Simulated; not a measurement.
# C2H6BN: rigid scan of one bond length, by script

How does the energy of C2H6BN change as one bond is stretched? The task is a rigid scan of one bond length, for C2H6BN. SMILES: C=NBC.

Computed with an electronic-structure code through its Python package. Level of theory: PBE/def2-SVP.

## Step 1: The system

Bond lengths: C1–N2 1.225 Å, N2–B3 1.489 Å, B3–C4 1.578 Å, C1–H5 1.147 Å, C1–H6 1.095 Å, B3–H7 1.228 Å, C4–H8 1.137 Å, C4–H9 1.142 Å, C4–H10 1.079 Å. Angles: C1–N2–B3 122.1°, N2–C1–H5 119.3°, N2–C1–H6 127.2°, H5–C1–H6 113.5°, N2–B3–C4 125.9°, N2–B3–H7 119.7°, C4–B3–H7 114.2°, B3–C4–H8 106.0°, B3–C4–H9 112.5°, B3–C4–H10 115.7°, H8–C4–H9 104.9°, H8–C4–H10 106.9°, H9–C4–H10 110.0°.

The script reads c2h6bn.xyz:

```xyz
10

C    -1.07960    0.81220   -1.12210
N    -0.00730    0.29480   -1.41120
B     0.83250   -0.40270   -0.39860
C     0.52800   -0.50080    1.14680
H    -1.69010    1.33260   -1.94190
H    -1.53630    0.87880   -0.12860
H     1.91060   -0.88690   -0.73160
H    -0.47040   -1.03820    1.23590
H     0.35500    0.52250    1.62420
H     1.24070   -1.06350    1.73000
```

## Step 2: The script

Input file scan_c2h6bn.py:

```python
"""Potential curve of C2H6BN along one bond."""

import dft
import numpy as np

BASIS_SET = "def2-SVP"
FUNCTIONAL = "PBE"

system = dft.Crystal.molecule_from_extxyz("c2h6bn.xyz")

symbols = [site.symbol for site in system.cartesian_sites]
start = np.array([site.position_ang for site in system.cartesian_sites])
axis = (start[6] - start[2]) / np.linalg.norm(start[6] - start[2])
moving = [6]
lengths, energies = [1.04, 1.13, 1.23, 1.35, 1.53, 1.84, 2.21, 2.7], []
for length in lengths:
    xyz = start.copy()
    xyz[moving] += (length - np.linalg.norm(start[6] - start[2])) * axis
    point = dft.Crystal.molecule()
    for symbol, place in zip(symbols, xyz):
        point = point.atom(symbol, place.tolist())
    model = point.calculation().basis(gaussian=BASIS_SET).functional(FUNCTIONAL)
    rep = model.run(threads=1).report
    energies.append(rep["free_energy_ev"])
    print(f"r = {length:6.3f} A  E = {energies[-1]:.5f} eV  <S^2> = {abs(rep['mean_field']['state']['spin_squared']):.3f}")

print("energy above the lowest point (eV):", [round(e - min(energies), 3) for e in energies])
```

## Step 3: What the engine is handed

The package turns the script's settings into the engine's input (first run):

```yaml
crystal:
  periodic: [false, false, false]
  atoms:
    - { symbol: C, position_ang: [-1.0796, 0.8122, -1.1221] }
    - { symbol: "N", position_ang: [-0.0073, 0.2948, -1.4112] }
    - { symbol: B, position_ang: [0.8325, -0.4027, -0.3986] }
    - { symbol: C, position_ang: [0.528, -0.5008, 1.1468] }
    - { symbol: H, position_ang: [-1.6901, 1.3326, -1.9419] }
    - { symbol: H, position_ang: [-1.5363, 0.8788, -0.1286] }
    - { symbol: H, position_ang: [1.7456535496858994, -0.8128186798607852, -0.6806518802016552] }
    - { symbol: H, position_ang: [-0.4704, -1.0382, 1.2359] }
    - { symbol: H, position_ang: [0.355, 0.5225, 1.6242] }
    - { symbol: H, position_ang: [1.2407, -1.0635, 1.73] }
basis:
  gaussian:
    orbitals: def2-SVP
hamiltonian:
  xc: pbe
```

## Step 4: The run

On the command line:

```
$ python scan_c2h6bn.py
```

Standard output:

```text
r =  1.040 A  E = -4327.41326 eV  <S^2> = 0.000
r =  1.130 A  E = -4327.79890 eV  <S^2> = 0.000
r =  1.230 A  E = -4327.90787 eV  <S^2> = 0.000
r =  1.350 A  E = -4327.76803 eV  <S^2> = 0.000
r =  1.530 A  E = -4327.27736 eV  <S^2> = 0.000
r =  1.840 A  E = -4326.21025 eV  <S^2> = 0.000
r =  2.210 A  E = -4325.05072 eV  <S^2> = 0.000
r =  2.700 A  E = -4323.92047 eV  <S^2> = 0.000
energy above the lowest point (eV): [0.495, 0.109, 0.0, 0.14, 0.631, 1.698, 2.857, 3.987]
```

It took 15 s on 1 thread of Arm Neoverse V1, shared host; peak memory 0.17 GiB.

## Step 5: Inputs of later runs

The engine's inputs for some of the other runs:

Run 4, against run 1:

```diff
@@ -10 +10 @@
-    - { symbol: H, position_ang: [1.7456535496858994, -0.8128186798607852, -0.6806518802016552] }
+    - { symbol: H, position_ang: [2.0178435500730423, -0.9350655940500576, -0.7647250368002255] }
```

Run 6, against run 1:

```diff
@@ -10 +10 @@
-    - { symbol: H, position_ang: [1.7456535496858994, -0.8128186798607852, -0.6806518802016552] }
+    - { symbol: H, position_ang: [2.4480793571365913, -1.1282945874460044, -0.8976148649721591] }
```

Run 8, against run 1:

```diff
@@ -10 +10 @@
-    - { symbol: H, position_ang: [1.7456535496858994, -0.8128186798607852, -0.6806518802016552] }
+    - { symbol: H, position_ang: [3.203187100146085, -1.4674311881001152, -1.130850073600451] }
```

## Step 6: What each run gave

One row for each of the 8 runs:

```tsv
run	distance (Å)	energy from run 3 (eV)	SCF cycles	CPU time (s)
1	1.04	0.4946	18	1.8
2	1.13	0.1090	18	1.8
3	1.23	0.0000	18	1.8
4	1.35	0.1398	18	1.8
5	1.53	0.6305	18	1.8
6	1.84	1.6976	19	1.8
7	2.21	2.8571	19	1.8
8	2.70	3.9874	27	2.1
```

## Step 7: Outcome

| quantity | value |
| --- | --- |
| runs compared | 8 |
| range of energy | 3.987 eV |
| lowest point, distance (Å) | 1.23 |

What this shows: The curve has its lowest point inside the range, at 1.23. The ends stand 0.495 and 3.99 eV above it. The distance scanned is the script's pair 2, 6. What to keep in mind:
- The rest of the molecule is held rigid at a force-field or estimated start geometry, and the basis set is modest; single-reference methods fail as a bond breaks.
- The orbitals are restricted, so S² is zero by construction.
- Toward dissociation an unrestricted state can lie under the restricted one, by tenths of an eV for polar bonds under a functional and by 1 to 2 eV or more for others.
